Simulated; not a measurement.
**ZnSiSF+: geometry optimisation**

The task: find the minimum of ZnSiSF+ nearest to the start.

Method: RHF/def2-TZVP; program: unnamed code.

## 1. The starting structure

SMILES `F[Si+]1[S][Zn]1`, 4 atoms, charge 1, spin multiplicity 1.

Atoms are counted from 1 here; the program's logs count them from 0.

Bond lengths: F1–Si2 1.606 Å, Si2–S3 2.104 Å, Si2–Zn4 2.329 Å, S3–Zn4 2.319 Å. Angles: F1–Si2–S3 118.7°, F1–Si2–Zn4 178.5°, S3–Si2–Zn4 62.8°, Si2–S3–Zn4 63.3°, Si2–Zn4–S3 53.8°.

Coordinates:

```xyz
4
FSSiZn
F     1.0363    0.2547    1.7937
Si    0.1317    0.3814    0.4729
S     0.0274   -1.2588   -0.8406
Zn   -1.1954    0.6227   -1.4259
```

## 2. Relaxation

Input file input.yaml:

```yaml
crystal:
  periodic: [false, false, false]
  atoms:
    - { symbol: F, position_ang: [1.036257, 0.254745, 1.793665] }
    - { symbol: Si, position_ang: [0.131668, 0.38138, 0.472851] }
    - { symbol: S, position_ang: [0.027448, -1.258837, -0.840621] }
    - { symbol: Zn, position_ang: [-1.195373, 0.622711, -1.425895] }
total_charge: 1
basis:
  gaussian: { orbitals: def2-TZVP }
hamiltonian:
  xc: hf
output:
  forces: true
relax:
  f_tol: 0.003
  max_steps: 120
```

Command:

```console
$ dft run input.yaml --threads 1 --pin off --max-ram 2560MiB --backend cpu --events-out ev --progress --plain --runs-dir out
```

Output, shortened:

```text
Warning: RAYON_NUM_THREADS=1 ignored (pool sized by the plan → 1); use --threads N
[...]
Functional definition: HF
[...]
1148 factors; integrals over basis functions are off by at most 2.2e-4 eV
[...]
mean field -69758.09945027 eV, -2563.5628710595 hartree, gradient 5.9e-5 eV, S^2 0.000000; 0 other end points of the search recorded, 0 dependent functions left out
[...]
reference -69758.09945027 eV, -2563.5628710595 hartree; 34, 34 occupied and 119, 119 virtual orbitals, 1148 factors
relax step   1: F+E_penalty+E_count = -69758.09945027 eV  Δ(F+E_penalty+E_count) = +0.000e0 eV  max|allowed force component| = 2.209e0 eV/Å  Δτ_max = 0.0000 Å  (46 SCF iters, accepted)
[...]
relax step   6: F+E_penalty+E_count = -69758.25506110 eV  Δ(F+E_penalty+E_count) = -3.663e-6 eV  max|allowed force component| = 3.707e-3 eV/Å  Δτ_max = 0.0005 Å  (55 SCF iters, accepted)
[...]
relax step   7: F+E_penalty+E_count = -69758.25506391 eV  Δ(F+E_penalty+E_count) = -2.814e-6 eV  max|allowed force component| = 2.382e-3 eV/Å  Δτ_max = 0.0007 Å  (54 SCF iters, accepted)
1148 factors; integrals over basis functions are off by at most 2.1e-4 eV
[...]
mean field -69758.25506391 eV, -2563.5685897552 hartree, gradient 3.4e-5 eV, S^2 0.000000; 1 other end points of the search recorded, 0 dependent functions left out
[...]
reference -69758.25506391 eV, -2563.5685897552 hartree; 34, 34 occupied and 119, 119 virtual orbitals, 1148 factors
Total energy: -69758.25506391 eV, -2563.5685897552 hartree
Atom 0 at     1.019546     0.241470     1.758321 Å, force     0.001243    -0.001283     0.001035 eV/Å
Atom 1 at     0.154543     0.363449     0.495893 Å, force    -0.001527     0.002382    -0.000706 eV/Å
Atom 2 at     0.027656    -1.215339    -0.809772 Å, force     0.001115    -0.002032     0.000312 eV/Å
Atom 3 at    -1.201745     0.610419    -1.444443 Å, force    -0.000831     0.000933    -0.000641 eV/Å
Dipole moment:    -0.810746     0.696521    -0.774685 e Å
```

It took 61 s on 1 thread of AMD EPYC 7R43 (Zen 3), shared host; peak memory 0.35 GiB.

The steps of the relaxation:

```tsv
step	energy from step 1 (eV)	largest force component (eV/Å)
1	0.0000	2.2094
2	-0.1226	1.3618
3	-0.1551	0.0892
4	-0.1556	0.0105
5	-0.1556	0.0039
6	-0.1556	0.0037
7	-0.1556	0.0024
```

Bond lengths before and after, largest changes first:

```tsv
bond	before (Å)	after (Å)	change (Å)
F1–Si2	1.606	1.535	-0.071
Si2–S3	2.104	2.053	-0.051
Si2–Zn4	2.329	2.380	+0.051
S3–Zn4	2.319	2.291	-0.028
```

## 3. Results

```
             quantity      value
        energy gained  0.1556 eV
root mean square move    0.040 Å
```

In words: Bond lengths: F1–Si2 1.535 Å, Si2–S3 2.053 Å, Si2–Zn4 2.380 Å, S3–Zn4 2.291 Å. Angles: F1–Si2–S3 119.8°, F1–Si2–Zn4 178.5°, S3–Si2–Zn4 61.7°, Si2–S3–Zn4 66.2°, Si2–Zn4–S3 52.1°. No frequencies were computed here.
